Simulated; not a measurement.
# Sr3NbO2: one candidate of a structure search, part 2 of 2

Aim: relax a trial structure of Sr3NbO2 and see where it ends.

DFT PBE, scalar-relativistic, plane waves, PAW. Earlier steps stand in the parts before.

## (4) Coarse relaxation, continued

The end of the coarse run is made exact in the group found at a tolerance of 0.06 Å and reduced to its primitive cell.

Input file input.yaml:

```yaml
crystal:
  lattice:
    - [6.9293004777, 0.0, 0.0]
    - [-3.4646502388, 6.0009502441, 0.0]
    - [0.0, 0.0, 3.250367911]
  atoms:
    - { symbol: Sr, position: [0.5, 0.0, 0.0] }
    - { symbol: Sr, position: [0.0, 0.5, 0.0] }
    - { symbol: Sr, position: [0.5, 0.5, 0.0] }
    - { symbol: Nb, position: [0.0, 0.0, 0.5], spin: 2.64 }
    - { symbol: O, position: [0.3333333333, 0.6666666667, 0.5] }
    - { symbol: O, position: [0.6666666667, 0.3333333333, 0.5] }
basis:
  ecutwfc: 420
kpoints:
  mp_grid: { grid: [3, 3, 6] }
hamiltonian:
  xc: pbe
scf:
  occupations: { method: gaussian, width: 0.1 }
  lower_state_search: "off"
output:
  forces: true
  stress: true
  eigenvalues: true
  populations: true
magnetization:
  spin_polarized: true
relax:
  adjacent_minimum: "off"
  f_tol: 0.04
  max_steps: 70
  cell: { stress_tol: 0.4 }
```

Started as:

```console
$ dft run input.yaml --threads 1 --pin off --max-ram 2560MiB --backend cpu --events-out ev --progress --plain --runs-dir out
```

Standard output, shortened:

```text
[...]
relax step   4: F+E_penalty+E_count = -16321.72215871 eV  Δ(F+E_penalty+E_count) = -1.863e-3 eV  max|allowed force component| = 4.626e-18 eV/Å  Δτ_max = 0.0000 Å  P = -0.022 GPa  Ω = 136.590 Å³  stress off target by 2.93e-2 GPa  SCF on the basis re-selected at this cell (its energy is not [...]
SCF converged after 4 iterations
Magnetization: 4.4732 μB (29.7366 up, 25.2634 down)
Absolute magnetization: 4.4786 μB (∫|ρ↑−ρ↓|, with the PAW one-centre terms)
Spin contamination: 0.0120 ħ² per cell (⟨S²⟩ above its minimum at these occupations)
Per-site moments (μB) at R_I (Å): [(0.03800038588883822, 1.0674304714177114), (0.03800038588883834, 1.0674304714177114), (0.03800038588883842, 1.0674304714177119), (2.5897987994764486, 1.3525305385431), (0.061230215752090124, 1.0674304714177114), (0.0612302157520899, 1.0674304714177114)]
[...]
  cell:  # Å, volume = 136.5897 Å³
    - [6.935569532433294, -2.8893560519967025e-11, 1.2400085023083942e-18]
    - [-3.4677847661916243, 6.006379404815041, -6.200042511497235e-19]
    - [5.816581137238997e-19, -4.066034931977254e-35, 3.2788619116196362]
  atoms:
    - { symbol: Sr, position: [0.5, 4.0389678347315804e-28, -2.407412430484045e-35] }
    - { symbol: Sr, position: [2.7755575615628914e-17, 0.5, 1.2037062152420224e-35] }
    - { symbol: Sr, position: [0.5, 0.49999999999999983, 2.407412430484045e-35] }
    - { symbol: Nb, position: [0.0, -2.228732610459954e-36, 0.5] }
    - { symbol: O, position: [0.3333333333333333, 0.6666666666666666, 0.5] }
    - { symbol: O, position: [0.6666666666666667, 0.3333333333333332, 0.5] }
--- Löwdin populations: 6 sites ---
  site symbol       q [e]    m [muB]
     0     Sr      8.4758     0.0990
     1     Sr      8.4758     0.0990
     2     Sr      8.4758     0.0990
     3     Nb     13.6539     3.7096
     4      O      7.3529     0.0631
     5      O      7.3529     0.0631
  spilling = 0.022049 (of n_electrons = 55.000000)
```

It took 1.8 min on 1 thread of Intel Xeon at 2.50GHz (Skylake/Cascade Lake), shared host; peak memory 0.48 GiB.

Site by site:

| atom | moment in the atom's sphere (μB) | Löwdin electrons |
| --- | --- | --- |
| Sr1 | 0.04 | 8.48 |
| Sr2 | 0.04 | 8.48 |
| Sr3 | 0.04 | 8.48 |
| Nb4 | 2.59 | 13.65 |
| O5 | 0.06 | 7.35 |
| O6 | 0.06 | 7.35 |

The Löwdin counts miss 1.21 of the 55 electrons, which the atomic orbitals do not span, so they are no charges.

## (5) Final relaxation

The end of the coarse run is made exact in the group found at a tolerance of 0.06 Å and reduced to its primitive cell.

Input file input.yaml:

```yaml
crystal:
  lattice:
    - [6.9355695324, 0.0, 0.0]
    - [-3.4677847662, 6.0063794048, 0.0]
    - [0.0, 0.0, 3.2788619116]
  atoms:
    - { symbol: Sr, position: [0.5, 0.0, 0.0] }
    - { symbol: Sr, position: [0.0, 0.5, 0.0] }
    - { symbol: Sr, position: [0.5, 0.5, 0.0] }
    - { symbol: Nb, position: [0.0, 0.0, 0.5], spin: 2.85 }
    - { symbol: O, position: [0.3333333333, 0.6666666667, 0.5] }
    - { symbol: O, position: [0.6666666667, 0.3333333333, 0.5] }
basis:
  ecutwfc: 420
kpoints:
  mp_grid: { grid: [6, 6, 12] }
hamiltonian:
  xc: pbe
scf:
  occupations: { method: gaussian, width: 0.1 }
output:
  forces: true
  stress: true
  eigenvalues: true
  populations: true
magnetization:
  spin_polarized: true
relax:
  adjacent_minimum: "off"
  f_tol: 0.01
  max_steps: 80
  cell: { stress_tol: 0.05 }
```

Started as:

```console
$ dft run input.yaml --threads 1 --pin off --max-ram 2560MiB --backend cpu --events-out ev --progress --plain --runs-dir out
```

Standard output, shortened:

```text
Warning: RAYON_NUM_THREADS=1 ignored (pool sized by the plan → 1); use --threads N
[...]
[... 5 set-up lines as earlier in the session ...]
[...]
Crystal: 6 atoms, lattice volume = 136.590 Å³
Basis set: ecut = 420 eV, 2669 PW (Γ), exchange–correlation on 96×96×48 points (8 copies of the dense FFT grid, shifted against one another)
Bands: 35, of which v1, the nominal top of the filled ones, is band 28 counted from 1 (27 counted from 0)
[... 1 set-up line as earlier in the session ...]
Space group: P6/mmm (ITA 191), of the structure as read, at distance tolerance 5.1e-5 Å
[...]
  cell:  # Å, volume = 135.7734 Å³
    - [6.933920278316215, 0.0, 0.0]
    - [-3.4669601391581075, 6.004951108837908, 0.0]
    - [0.0, 0.0, 3.2608167345694623]
  atoms:
    - { symbol: Sr, position: [0.5, -1.1133590305694254e-36, 0.0] }
    - { symbol: Sr, position: [5.551115123125783e-17, 0.5000000000000001, 0.0] }
    - { symbol: Sr, position: [0.5, 0.5000000000000001, 0.0] }
    - { symbol: Nb, position: [-1.552892965315233e-35, -1.447366739740253e-35, 0.5000000000000001] }
    - { symbol: O, position: [0.33333333333333337, 0.6666666666666669, 0.5000000000000001] }
    - { symbol: O, position: [0.6666666666666667, 0.33333333333333337, 0.5000000000000001] }
--- Löwdin populations: 6 sites ---
  site symbol       q [e]    m [muB]
     0     Sr      8.4829     0.0624
     1     Sr      8.4829     0.0624
     2     Sr      8.4829     0.0624
     3     Nb     13.6571     3.4142
     4      O      7.3553     0.0552
     5      O      7.3553     0.0552
  spilling = 0.021522 (of n_electrons = 55.000000)
```

Run time: 6 min. Hardware: 1 thread of Intel Xeon at 2.50GHz (Skylake/Cascade Lake), shared host; peak memory 0.68 GiB.

The steps of the relaxation:

| step | energy from step 1 (eV/cell) | largest force component (eV/Å) | pressure (GPa) | volume (Å³) |
| --- | --- | --- | --- | --- |
| 1 | 0.0000 | 0.0000 | -0.33 | 136.59 |
| 2 | -0.0014 | 0.0000 | 0.18 | 135.36 |
| 3 | -0.0027 | 0.0000 | 0.01 | 135.77 |
| 4 | -0.0018 | 0.0000 | 0.00 | 135.77 |

Step 1 is the start. Step 4 repeats the geometry before it on a plane-wave basis chosen anew for that cell, so its energy need not be comparable with the rows above. Step 2 was tried and not accepted. The walk judges its steps with a correction for the finite basis (Pulay term) that this column leaves out, so accepted steps can climb here and lower ones be refused.

|  | before | after | change |
| --- | --- | --- | --- |
| a (Å) | 6.936 | 6.934 | 0.0 % |
| b (Å) | 6.936 | 6.934 | 0.0 % |
| c (Å) | 3.279 | 3.261 | -0.6 % |
| volume (Å³/atom) | 22.76 | 22.63 | -0.6 % |
| shortest distance (Å) | 2.588 | 2.582 | -0.2 % |
| space group (0.01 Å) | P6/mmm | P6/mmm | same |

The run keeps the 24 symmetry operations of the start, so it could not have lowered the symmetry.

Per atom:

| atom | moment in the atom's sphere (μB) | Löwdin electrons |
| --- | --- | --- |
| Sr1 | 0.03 | 8.48 |
| Sr2 | 0.03 | 8.48 |
| Sr3 | 0.03 | 8.48 |
| Nb4 | 2.38 | 13.66 |
| O5 | 0.06 | 7.36 |
| O6 | 0.06 | 7.36 |

The Löwdin counts miss 1.18 of the 55 electrons, which the atomic orbitals do not span, so they are no charges.

## (6) Changed: hubbard.sites [{species: Nb, l: d, u_eff: 8.0}], hubbard.double_counting fll

input.yaml, as its differences from that of step 5:

```diff
@@ -2,5 +2,5 @@
   lattice:
-    - [6.9355695324, 0.0, 0.0]
-    - [-3.4677847662, 6.0063794048, 0.0]
-    - [0.0, 0.0, 3.2788619116]
+    - [6.9339202783, 0.0, 0.0]
+    - [-3.4669601392, 6.0049511088, 0.0]
+    - [0.0, 0.0, 3.2608167346]
   atoms:
@@ -18,2 +18,3 @@
   xc: pbe
+  hubbard: { sites: [{ species: Nb, l: d, u_eff: 8.0 }], double_counting: fll }
 scf:
@@ -22,11 +23,5 @@
   forces: true
+  eigenvalues: true
   stress: true
-  eigenvalues: true
-  populations: true
 magnetization:
   spin_polarized: true
-relax:
-  adjacent_minimum: "off"
-  f_tol: 0.01
-  max_steps: 80
-  cell: { stress_tol: 0.05 }
```

Started as:

```console
$ dft run input.yaml --threads 1 --pin off --max-ram 2560MiB --backend cpu --events-out ev --progress --plain --runs-dir out
```

Standard output:

```text
Warning: RAYON_NUM_THREADS=1 ignored (pool sized by the plan → 1); use --threads N
Sr: projections on atomic orbitals take those of the free atom [Ar 3d10] 4s2 4p6 5s2, of charge +0.00 (hamiltonian.pseudopotentials.projection_atoms); the dataset's partial waves leave at most 2.8e-6 of an orbital's norm unspanned inside its sphere
Nb: projections on atomic orbitals take those of the free atom [Ar 3d10] 4s2 4p6 4d4 5s1, of charge +0.00 (hamiltonian.pseudopotentials.projection_atoms); the dataset's partial waves leave at most 4.9e-6 of an orbital's norm unspanned inside its sphere
O: projections on atomic orbitals take those of the free atom [He] 2s2 2p4, of charge +0.00 (hamiltonian.pseudopotentials.projection_atoms); the dataset's partial waves leave at most 1.9e-8 of an orbital's norm unspanned inside its sphere
[... 10 set-up lines as earlier in the session ...]
Crystal: 6 atoms, lattice volume = 135.773 Å³
Basis set: ecut = 420 eV, 2657 PW (Γ), exchange–correlation on 96×96×48 points (8 copies of the dense FFT grid, shifted against one another)
Bands: 35, of which v1, the nominal top of the filled ones, is band 28 counted from 1 (27 counted from 0)
[... 2 set-up lines as earlier in the session ...]
Magnetic group: BNS 191.233 (UNI 1463), of the structure as read, at distance tolerance 5.1e-5 Å
k-points: 49 of 432
[... 7 set-up lines as earlier in the session ...]
Initial density: superposition of atomic densities (chi_scale 0.1, normalization cell, long waves kept (reshape's long-wave potential 0.10 eV rms))
Starting moments: Σ|m| = 2.85 μB on 1 of 6 sites
[... 2 set-up lines as earlier in the session ...]
SCF iter   1: F=—  HF=-16319.083003 eV  |F-HF|=—  |Δ(HF+E_count)|=         —  Δρ=5.24e-2 (↑5.19e-2 ↓5.24e-2)  dr2=1.13e1  dr2_m=7.30e-1  M=4.644 μB ∫|m|=4.644 μB  β_m=1.00  ethr=3.10e-3  ⟨swp⟩=9.9  Hψ=19775  notcnv=0
preconditioner: auto → Kerker (q_TF=auto, 2.347 Å⁻¹)  [metal: Δε(μ)=0.039 eV  Ē_g=13.039 eV  σ=0.100 eV  W_gap=0.22  n_scr=32 (ndim 8)  ℏωp=20.4 eV  f_vac=0.000  D(μ)=1.38/eV (n_scr^D=6)]
spin=Collinear: Kerker preconditioning applied to the charge; magnetization (m = ρ↑ − ρ↓) channel mixes plain (no charge-response kernel on spin).
SCF iter   2: F=—  HF=-16318.581556 eV  |F-HF|=—  |Δ(HF+E_count)|=   5.01e-1  Δρ=1.45e-2 (↑1.45e-2 ↓1.42e-2)  dr2=1.11e0  dr2_m=3.04e-2  M=5.093 μB ∫|m|=5.096 μB  β_m=1.00  ethr=3.10e-3  ⟨swp⟩=3.1  Hψ=7908  notcnv=0  defer=198
SCF iter   3: F=—  HF=-16318.853512 eV  |F-HF|=—  |Δ(HF+E_count)|=   2.72e-1  Δρ=8.52e-3 (↑8.52e-3 ↓6.94e-3)  dr2=3.99e-1  dr2_m=1.40e-2  M=5.312 μB ∫|m|=5.316 μB  β_m=1.00  ethr=2.02e-3  ⟨swp⟩=2.7  Hψ=5259  notcnv=0  defer=189
SCF iter   4: F=—  HF=-16319.081929 eV  |F-HF|=—  |Δ(HF+E_count)|=   2.28e-1  Δρ=6.16e-3 (↑6.16e-3 ↓4.64e-3)  dr2=2.84e-1  dr2_m=3.77e-3  M=5.388 μB ∫|m|=5.392 μB  β_m=1.00  ethr=7.26e-4  ⟨swp⟩=1.9  Hψ=4080  notcnv=0  defer=180
SCF iter   5: F=—  HF=-16319.193842 eV  |F-HF|=—  |Δ(HF+E_count)|=   1.12e-1  Δρ=3.23e-3 (↑3.23e-3 ↓1.63e-3)  dr2=2.98e-2  dr2_m=2.57e-3  M=5.375 μB ∫|m|=5.379 μB  β_m=0.30  ethr=5.17e-4  ⟨swp⟩=2.4  Hψ=5988  notcnv=0  defer=180
Mixer restart at iter 5: flushing history
spin-set hold released at iteration 5 (site moments contracting): the magnetisation degrees of freedom join the quasi-Newton model from the next iteration; the mixer history was flushed
SCF iter   6: F=—  HF=-16319.255796 eV  |F-HF|=—  |Δ(HF+E_count)|=   6.20e-2  Δρ=1.88e-3 (↑1.88e-3 ↓1.15e-3)  dr2=2.50e-2  dr2_m=5.97e-4  M=5.398 μB ∫|m|=5.402 μB  β_m=0.65  ethr=5.42e-5  ⟨swp⟩=1.4  Hψ=4047  notcnv=0  defer=178
SCF iter   7: F=—  HF=-16319.335172 eV  |F-HF|=—  |Δ(HF+E_count)|=   7.94e-2  Δρ=1.34e-3 (↑1.34e-3 ↓8.56e-4)  dr2=2.92e-2  dr2_m=1.45e-4  M=5.429 μB ∫|m|=5.435 μB  β_m=0.80  ethr=4.55e-5  ⟨swp⟩=2.1  Hψ=4249  notcnv=0  defer=177
SCF iter   8: F=—  HF=-16319.331005 eV  |F-HF|=—  |Δ(HF+E_count)|=   4.17e-3  Δρ=1.29e-3 (↑1.27e-3 ↓1.29e-3)  dr2=1.22e-2  dr2_m=5.53e-5  M=5.426 μB ∫|m|=5.431 μB  β_m=0.74  ethr=4.55e-5  ⟨swp⟩=2.0  Hψ=4451  notcnv=0  defer=175
SCF iter   9: F=—  HF=-16319.328729 eV  |F-HF|=—  |Δ(HF+E_count)|=   2.28e-3  Δρ=4.71e-4 (↑4.71e-4 ↓4.69e-4)  dr2=4.04e-3  dr2_m=3.03e-5  M=5.426 μB ∫|m|=5.431 μB  β_m=0.82  ethr=2.22e-5  ⟨swp⟩=2.0  Hψ=4618  notcnv=0  defer=182
SCF iter  10: F=—  HF=-16319.327756 eV  |F-HF|=—  |Δ(HF+E_count)|=   9.73e-4  Δρ=1.75e-4 (↑1.75e-4 ↓1.55e-4)  dr2=5.06e-4  dr2_m=2.27e-6  M=5.428 μB ∫|m|=5.433 μB  β_m=0.91  ethr=7.34e-6  ⟨swp⟩=1.9  Hψ=3786  notcnv=0  defer=182
SCF iter  11: F=—  HF=-16319.327658 eV  |F-HF|=—  |Δ(HF+E_count)|=   9.77e-5  Δρ=4.96e-5 (↑4.85e-5 ↓4.96e-5)  dr2=4.00e-5  dr2_m=5.20e-7  M=5.427 μB ∫|m|=5.432 μB  β_m=0.96  ethr=9.20e-7  ⟨swp⟩=2.3  Hψ=4612  notcnv=0  defer=182
SCF iter  12: F=—  HF=-16319.327662 eV  |F-HF|=—  |Δ(HF+E_count)|=   3.05e-6  Δρ=1.85e-5 (↑1.45e-5 ↓1.85e-5)  dr2=1.82e-6  dr2_m=7.35e-8  M=5.426 μB ∫|m|=5.431 μB  β_m=0.98  ethr=7.27e-8  ⟨swp⟩=2.3  Hψ=5186  notcnv=0  defer=182
SCF iter  13: F=-16319.327664 eV  HF=-16319.327664 eV  |F-HF|=6.89e-8  |Δ(HF+E_count)|=   2.46e-6  Δρ=3.87e-6 (↑3.07e-6 ↓3.87e-6)  dr2=7.07e-8  dr2_m=4.34e-9  M=5.425 μB ∫|m|=5.430 μB  ethr=1.82e-10  ⟨swp⟩=12.1  Hψ=21713  notcnv=0
SCF 1 converged in 13 iterations: F = -16319.327664 eV  dr2 = 7.07e-8
SCF converged after 13 iterations
Magnetization: 5.4252 μB (30.2126 up, 24.7874 down)
Absolute magnetization: 5.4301 μB (∫|ρ↑−ρ↓|, with the PAW one-centre terms)
Spin contamination: 0.0173 ħ² per cell (⟨S²⟩ above its minimum at these occupations)
Per-site moments (μB) at R_I (Å): [(0.032123327193164776, 1.0649241477402625), (0.03212332719316465, 1.0649241477402622), (0.03212332719316463, 1.0649241477402627), (3.419272812701109, 1.3450869030225001), (0.031670001112144575, 1.0649241477402625), (0.03167000111214445, 1.0649241477402622)]
Free energy (F): -16319.327664 eV
Harris-Foulkes:  -16319.327664 eV  (|F-HF|=6.89e-8)
Internal energy: -16319.321985 eV  (E = F + TS)
E sigma→0 (E₀):  -16319.324825 eV
Entropy (-TS):   -0.005679 eV (-0.946 meV/atom)
Fermi energy:    9.963598 eV
--- Per-component energies (eV) ---
  E_band       = -406.779039
  E_kinetic    = 1488.579035
  E_local      = -3603.474626  (includes V_loc(G=0)·N_el)
  E_nonlocal   = 829.390170
  E_hartree    = 1044.579056
  E_xc         = -846.109328
  E_vxc        = -891.517284  (∫ρ·V_xc dr)
  E_hubbard    = 1.347844  (on-site DFT+U / exact-exchange correction)
  E_vhub       = -16.121283  (the Hubbard potential's part of the band-sum identity)
  E_paw        = -11475.187059  (= ΣΔE_a)
  E_vpaw       = -302.803213  (= ΣTr[D̂ρ^β])
  E_aug_tail   = 0.004800  (compensation charges beyond the density's cutoff)
  E_ewald      = -3758.451877
  E_smearing   = -0.005679  (= −TS)
  E_closure    = -0.000000  (closes the sum)
  Σ components = -16319.327664   (vs F -16319.327664, Δ=0.00e0)
--- Forces (eV/Å), atoms counted from 1 ---
  atom   1  Sr     0.00000000    -0.00000000     0.00000000
  atom   2  Sr    -0.00000000     0.00000000     0.00000000
  atom   3  Sr     0.00000000    -0.00000000     0.00000000
  atom   4  Nb     0.00000000     0.00000000     0.00000000
  atom   5  O      0.00000000     0.00000000     0.00000000
  atom   6  O     -0.00000000    -0.00000000     0.00000000
  max |Σ_I F_I| component: 5.78e-19 eV/Å
--- Stress (GPa, compression-positive) ---
        0.701292       0.000000       0.000000
        0.000000       0.701292       0.000000
        0.000000       0.000000       5.836358
  P = ⅓ Tr σ = 2.4130 GPa (24.130 kbar)
--- Band table (eV; the first three rows and the last of 98) ---
  k-point 0 ↑: bands = ["-43.7047", "-26.0318", "-25.9430", "-25.9430", "-20.0383", "-20.0383", "-19.8280", "-10.0515", "-8.3354", "-8.3354", "-8.1633", "-7.8493", "-7.6254", "-7.6254", "-7.5677", "-7.4354", "-7.4354", "-6.0694", "4.8184", "4.8184", "5.2937", "6.2205", "6.3981", "6.5739", "6.5739", "6.6542", "6.6542", "7.0807", "8.5113", "8.5113", "10.7090", "10.7090", "10.8220", "11.5247", "11.5247"]
  k-point 1 ↑: bands = ["-43.6998", "-26.0227", "-25.9335", "-25.9335", "-20.0371", "-20.0371", "-19.8515", "-9.9966", "-8.3869", "-8.3267", "-8.3267", "-7.8409", "-7.6151", "-7.6151", "-7.5216", "-7.5216", "-7.3918", "-6.1539", "4.9147", "4.9147", "5.4798", "6.2358", "6.4596", "6.4846", "6.4846", "6.7053", "6.7053", "6.8640", "8.0970", "8.0970", "10.9655", "10.9655", "11.0867", "11.6473", "11.6473"]
  k-point 2 ↑: bands = ["-43.6885", "-25.9977", "-25.9074", "-25.9074", "-20.0329", "-20.0329", "-19.9135", "-9.8339", "-8.7861", "-8.3013", "-8.3013", "-7.8180", "-7.7499", "-7.7499", "-7.5865", "-7.5865", "-7.1185", "-6.3970", "5.1754", "5.1754", "5.9673", "6.2474", "6.2474", "6.2818", "6.3296", "6.7059", "6.8444", "6.8444", "7.3599", "7.3599", "11.2014", "11.2014", "11.7887", "11.8828", "11.8828"]
  k-point 48 ↓: bands = ["-41.7420", "-25.7977", "-25.7977", "-25.7633", "-17.9400", "-17.8130", "-17.8130", "-9.3890", "-9.3890", "-8.5566", "-8.0502", "-8.0502", "-8.0059", "-7.7803", "-7.7803", "-7.5308", "-7.0559", "-7.0559", "5.6175", "5.6175", "5.7147", "6.0891", "6.0891", "6.4071", "10.8493", "11.8785", "12.0446", "12.0446", "12.2955", "12.2955", "12.6924", "14.2398", "14.2398", "14.3213", "14.3213"]
Occupation matrices written to <dir>
```

Run time: 89 s. Hardware: 1 thread of Intel Xeon at 2.50GHz (Skylake/Cascade Lake), shared host; peak memory 0.76 GiB.

| run | ending | energy change | pressure (GPa) | gap (eV) | abs. moment (μB) | force (eV/Å) | cycles | time |
| --- | --- | --- | --- | --- | --- | --- | --- | --- |
| step 5 | converged | 0 | 0.0 | 0.00 | 3.95 | 0.00 | - | 6 min |
| variant | converged | +402.3 meV/atom (Hubbard term changed: no physical gain or loss) | 2.4 | 0.00 | 5.43 | 0.00 | 13 | 89 s |

Changing the Hubbard U and double counting of the Hubbard term moves the energy by +402.3 meV/atom, and the pressure goes from 0.0 to 2.4 GPa and the absolute moment goes from 3.95 to 5.43 μB. The U term adds an energy of its own, so the shift says nothing about which run is better.

## (7) What came out

What follows sums up all 2 parts. Changes of volume or cell count from the first structure of part 1.

| quantity | value |
| --- | --- |
| symmetry at the end (tolerance 0.05 Å) | space group P6/mmm (No. 191) |
| conventional cell | a = 6.934 Å, b = 6.934 Å, c = 3.261 Å, α = 90.00°, β = 90.00°, γ = 120.00° |
| volume | 22.63 Å³/atom |
| energy over the elements (uncorrected; H, N, O, F and Cl as molecules) | -1.14 eV/atom |
| gap on the mesh | none (metal) |
| total moment | 3.94 μB/cell |

The space group P6/mmm (No. 191) is kept, and the volume per atom shrinks by 9.5 % from the first guess. A negative formation energy is needed for stability but isn't enough; other structures and compounds were not set against it here. No finished test with a distortion of lower symmetry is shown, so the end may be a saddle point. Other magnetic orders were not searched.
